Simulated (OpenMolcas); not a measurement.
# Tc²⁺ among point charges: CASSCF and CASPT2 levels and susceptibility, part 2 of 2

Aim: the splitting of the states of Tc²⁺ in the field of 4 point charges, its lowest levels with spin-orbit coupling and its magnetic susceptibility.

OpenMolcas 26.06; ANO-RCC-VTZP, DKH2, active space 5 electrons in 5 orbitals (4d), orbitals: per spin and parity. Surroundings: 4 point charges of -1.5 e arranged as a tetrahedron (Td), 2.12 Å from the ion. The steps go on from the part before.

## (7) CASPT2: IPEA 0.25, imaginary shift 0.1 (closed shells correlated: 4s 4p)

a.inp reads:

```
>>> COPY JOB001 $Project.JobIph
&CASPT2
Multistate=1 1
Frozen=14
IPEA=0.25
Imaginary=0.1
MaxIter=60
WThr=0.0 0.3 0.05
PrWF=0.5
NoMix
>>> COPY JOB002 $Project.JobIph
&CASPT2
Multistate=24 1 2 3 4 5 6 7 8 9 10 11 12 13 14 15 16 17 18 19 20 21 22
23 24
NoMult
Frozen=14
IPEA=0.25
Imaginary=0.1
MaxIter=60
WThr=0.0 0.3 0.05
PrWF=0.5
NoMix
>>> COPY JOB003 $Project.JobIph
&CASPT2
Multistate=75 1 2 3 4 5 6 7 8 9 10 11 12 13 14 15 16 17 18 19 20 21 22
23 24 25 26 27 28 29 30 31 32 33 34 35 36 37 38 39 40 41 42 43 44 45 46
47 48 49 50 51 52 53 54 55 56 57 58 59 60 61 62 63 64 65 66 67 68 69 70
71 72 73 74 75
NoMult
Frozen=14
IPEA=0.25
Imaginary=0.1
MaxIter=60
WThr=0.0 0.3 0.05
PrWF=0.5
NoMix
```

Command:

```bash
> OMP_NUM_THREADS=1 MOLCAS_MEM=1689 MOLCAS_PROJECT=a pymolcas a.inp > a.log
```

Log:

```text
Orbital specifications:
      -----------------------

      Symmetry species                           1
                                                 a
      Frozen orbitals                           14
      Inactive orbitals                          4
      Active orbitals                            5
      Secondary orbitals                        45
      Deleted orbitals                           0
      Number of basis functions                 68
Type of calculation                        SS-CASPT2
      Fock operator                              state-specific
      IPEA shift                                 0.25
      Real shift                                 0.00
      Imaginary shift                            0.10
      The input orbitals will be transformed to quasi-canonical
Reference energy:       -4284.7789212015
      E2 (Non-variational):      -0.3639014462
      Shift correction:          -0.0002189021
      E2 (Variational):          -0.3641203483
      Total energy:           -4285.1430415499
      Residual norm:              0.0000000949
      Reference weight:           0.93275
      Contributions to the CASPT2 correlation energy
      Active & Virtual Only:         -0.0648160179
      One Inactive Excited:          -0.1815944567
      Two Inactive Excited:          -0.1174909716
::    CASPT2 Root  1     Total energy:  -4285.14304155
Orbital specifications:
      -----------------------

      Symmetry species                           1
                                                 a
      Frozen orbitals                           14
      Inactive orbitals                          4
      Active orbitals                            5
      Secondary orbitals                        45
      Deleted orbitals                           0
      Number of basis functions                 68
Type of calculation                        SS-CASPT2
      Fock operator                              state-specific
      IPEA shift                                 0.25
      Real shift                                 0.00
      Imaginary shift                            0.10
      The input orbitals will be transformed to quasi-canonical
Reference energy:       -4284.6747227604
      E2 (Non-variational):      -0.3804230665
      Shift correction:          -0.0004351847
      E2 (Variational):          -0.3808582512
      Total energy:           -4285.0555810116
      Residual norm:              0.0000005975
      Reference weight:           0.92449
      Contributions to the CASPT2 correlation energy
      Active & Virtual Only:         -0.0776125112
      One Inactive Excited:          -0.1835345500
      Two Inactive Excited:          -0.1192760053
Reference energy:       -4284.6747227604
      E2 (Non-variational):      -0.3796472219
      Shift correction:          -0.0004473205
      E2 (Variational):          -0.3800945424
      Total energy:           -4285.0548173028
      Residual norm:              0.0000005426
      Reference weight:           0.92491
      Contributions to the CASPT2 correlation energy
      Active & Virtual Only:         -0.0771487390
      One Inactive Excited:          -0.1833056754
      Two Inactive Excited:          -0.1191928075
::    CASPT2 Root  1     Total energy:  -4285.05558101
::    CASPT2 Root  2     Total energy:  -4285.05481730
::    CASPT2 Root  3     Total energy:  -4285.05536410
::    CASPT2 Root  4     Total energy:  -4285.05308379
::    CASPT2 Root  5     Total energy:  -4285.05309909
::    CASPT2 Root  6     Total energy:  -4285.05300618
::    CASPT2 Root  7     Total energy:  -4285.05128561
::    CASPT2 Root  8     Total energy:  -4285.05195770
::    CASPT2 Root  9     Total energy:  -4285.05197303
::    CASPT2 Root 10     Total energy:  -4285.03187310
::    CASPT2 Root 11     Total energy:  -4285.03216993
::    CASPT2 Root 12     Total energy:  -4285.03198535
::    CASPT2 Root 13     Total energy:  -4285.03762396
::    CASPT2 Root 14     Total energy:  -4285.03763655
::    CASPT2 Root 15     Total energy:  -4285.03758606
::    CASPT2 Root 16     Total energy:  -4285.03585342
::    CASPT2 Root 17     Total energy:  -4285.03588530
::    CASPT2 Root 18     Total energy:  -4284.99533916
::    CASPT2 Root 19     Total energy:  -4284.99484354
::    CASPT2 Root 20     Total energy:  -4284.99576799
::    CASPT2 Root 21     Total energy:  -4284.99544439
::    CASPT2 Root 22     Total energy:  -4284.99184731
::    CASPT2 Root 23     Total energy:  -4284.99194703
::    CASPT2 Root 24     Total energy:  -4284.99186000
Orbital specifications:
      -----------------------

      Symmetry species                           1
                                                 a
      Frozen orbitals                           14
      Inactive orbitals                          4
      Active orbitals                            5
      Secondary orbitals                        45
      Deleted orbitals                           0
      Number of basis functions                 68
Type of calculation                        SS-CASPT2
      Fock operator                              state-specific
      IPEA shift                                 0.25
      Real shift                                 0.00
      Imaginary shift                            0.10
      The input orbitals will be transformed to quasi-canonical
Reference energy:       -4284.6297877451
      E2 (Non-variational):      -0.3821878380
      Shift correction:          -0.0004152553
      E2 (Variational):          -0.3826030933
      Total energy:           -4285.0123908384
      Residual norm:              0.0000001273
      Reference weight:           0.92576
      Contributions to the CASPT2 correlation energy
      Active & Virtual Only:         -0.0771021653
      One Inactive Excited:          -0.1886131290
      Two Inactive Excited:          -0.1164725437
Reference energy:       -4284.6297877451
      E2 (Non-variational):      -0.3823620859
      Shift correction:          -0.0004178117
      E2 (Variational):          -0.3827798976
      Total energy:           -4285.0125676427
      Residual norm:              0.0000001242
      Reference weight:           0.92568
      Contributions to the CASPT2 correlation energy
      Active & Virtual Only:         -0.0771674143
      One Inactive Excited:          -0.1887066400
      Two Inactive Excited:          -0.1164880316
::    CASPT2 Root  1     Total energy:  -4285.01239084
::    CASPT2 Root  2     Total energy:  -4285.01256764
::    CASPT2 Root  3     Total energy:  -4285.01241917
::    CASPT2 Root  4     Total energy:  -4285.01184535
::    CASPT2 Root  5     Total energy:  -4285.01112172
::    CASPT2 Root  6     Total energy:  -4285.01143698
::    CASPT2 Root  7     Total energy:  -4285.01138920
::    CASPT2 Root  8     Total energy:  -4285.01080724
::    CASPT2 Root  9     Total energy:  -4285.01063307
::    CASPT2 Root 10     Total energy:  -4285.01169642
::    CASPT2 Root 11     Total energy:  -4285.00872863
::    CASPT2 Root 12     Total energy:  -4285.00936543
::    CASPT2 Root 13     Total energy:  -4285.00905498
::    CASPT2 Root 14     Total energy:  -4285.00308731
::    CASPT2 Root 15     Total energy:  -4285.00317902
::    CASPT2 Root 16     Total energy:  -4285.00337750
::    CASPT2 Root 17     Total energy:  -4284.99795914
::    CASPT2 Root 18     Total energy:  -4284.99811195
::    CASPT2 Root 19     Total energy:  -4284.99302392
::    CASPT2 Root 20     Total energy:  -4284.99306768
::    CASPT2 Root 21     Total energy:  -4284.99296440
::    CASPT2 Root 22     Total energy:  -4284.98820174
::    CASPT2 Root 23     Total energy:  -4284.98907567
::    CASPT2 Root 24     Total energy:  -4284.98820352
::    CASPT2 Root 25     Total energy:  -4284.98904562
::    CASPT2 Root 26     Total energy:  -4284.98122768
::    CASPT2 Root 27     Total energy:  -4284.98122196
::    CASPT2 Root 28     Total energy:  -4284.98109398
::    CASPT2 Root 29     Total energy:  -4284.98074323
::    CASPT2 Root 30     Total energy:  -4284.98101280
```

Time for this run: 26 s (1 thread, shared host).

SS-CASPT2: lowest energy less the reference's lowest, -0.3641 hartree; reference weights 0.906 to 0.933.

Spin-free states, with their symmetry labels:

| state | degeneracy | E (cm-1) | free-ion L (%) |
| --- | --- | --- | --- |
| 6A1 | 1 | 0 | S (100) |
| 4T1 | 3 | 19267 | G (83) |
| 4T2 | 3 | 19748 | G (99) |
| 4E | 2 | 19989 | G (100) |
| 4A1 | 1 | 20138 | G (100) |
| 4T2 | 3 | 23138 | D (97) |
| 4E | 2 | 23522 | D (100) |
| 4T1 | 3 | 24369 | P (84) |
| 2T2 | 3 | 28660 | I (78) |
| 2A2 | 1 | 28794 | I (87) |
| 2T1 | 3 | 28910 | I (91) |
| 2T2 | 3 | 28970 | I (95) |
| 2E | 2 | 29373 | I (97) |
| 2A1 | 1 | 29478 | I (100) |
| 2T2 | 3 | 30688 | D (58) |
| 2E | 2 | 31825 | D (82) |
| 4T1 | 3 | 32414 | F (99) |
| 4A2 | 1 | 32417 | F (100) |
| 2T1 | 3 | 32926 | F (84) |
| 4T2 | 3 | 33175 | F (96) |
| 2T2 | 3 | 33858 | F (40) |
| 2A2 | 1 | 33983 | F (87) |
| 2A1 | 1 | 35440 | G (100) |
| 2T1 | 3 | 35524 | H (80) |

With spin-orbit coupling:

```csv
E (cm-1),Degeneracy,Label,2S+1,g
0,6,,6,
19100,4,Γ8,4,
19200,2,Γ7,4,2.40 2.40 2.40
19200,2,Γ6,4,2.48 2.48 2.48
19240,4,Γ8,4,
19670,2,Γ6,4,2.43 2.43 2.43
19690,4,Γ8,4,
19760,2,Γ7,4,0.41 0.41 0.41
19770,4,Γ8,4,
19980,2,Γ7,4,0.72 0.72 0.72
20010,2,Γ6,4,2.70 2.70 2.70
20010,4,Γ8,4,
20140,4,Γ8,4,
22480,2,Γ7,4,0.31 0.31 0.31
22500,4,Γ8,4,
22720,4,Γ8,4,
22970,2,Γ7,4,2.30 2.30 2.30
23160,2,Γ6,4,0.26 0.26 0.26
23350,4,Γ8,4,
23570,2,Γ6,4,3.12 3.12 3.12
24650,2,Γ6,4,2.23 2.23 2.23
24990,4,Γ8,4,
25030,4,Γ8,4,
25070,2,Γ7,4,2.53 2.53 2.53
```

Powder χT (cm³ K/mol): 4.37 at 2 K, 4.37 at 5 K, 4.37 at 10 K, 4.37 at 20 K, 4.37 at 50 K, 4.37 at 100 K, 4.37 at 150 K, 4.37 at 200 K, 4.37 at 250 K, 4.38 at 300 K.

A ligand-field fit to the states below 45000 cm-1 gives 10Dq = -2249 cm-1, B = 573 cm-1 and C = 2870 cm-1 (C/B = 5.00), with a deviation of 434 cm-1.

## (8) The methods side by side

A. CASSCF
B. SS-CASPT2, IPEA 0.25, imaginary shift 0.1 (closed shells correlated: 4s 4p)

| method | ground state | first gap with spin-orbit (cm-1) | χT at 300 K |
| --- | --- | --- | --- |
| A | 6A1 | 22749.8 | 4.38 |
| B | 6A1 | 19095.2 | 4.38 |

## (9) Summary of results

This closing draws on all 2 parts.

| quantity | value |
| --- | --- |
| method | SS-CASPT2, IPEA 0.25, imaginary shift 0.1 (closed shells correlated: 4s 4p) |
| spin-free ground state | 6A1, 1-fold in its orbital part |
| lowest level | 6-fold |
| next level | 19095.2 cm⁻¹ |
| χT at 300 K | 4.38 cm³ K/mol |
| effective moment at 300 K | 5.92 μB |

Cost by method:

| method | time of its own steps | time with the reference |
| --- | --- | --- |
| A. CASSCF | 25 s | 25 s |
| B. SS-CASPT2, IPEA 0.25, imaginary shift 0.1, +4s 4p | 26 s | 51 s |

Times are of one thread on a shared host.

**Reading.** The spin-free ground state (6A1) comes to 100 % from free-ion S terms and keeps the highest spin of the shell. χT at 300 K is 4.38, against 4.39 cm³ K/mol for the spin alone, as a half-filled shell (L = 0) has no orbital moment. An active space of the d shell alone favours high spin; real ions in strong fields can be low spin. A ligand-field fit to the states below 45000 cm-1 gives 10Dq = -2249 cm-1, B = 573 cm-1 and C = 2870 cm-1 (C/B = 5.00), with a deviation of 434 cm-1. CASPT2 does not keep the components of a term degenerate, and the means are used. The field of point charges can differ much from that of real complexes. This is an electrostatic model: the charges have no orbitals.

Of two timed runs behind this, the shorter took 25 s of wall time and the longer 26 s, on one thread (processor not recorded).
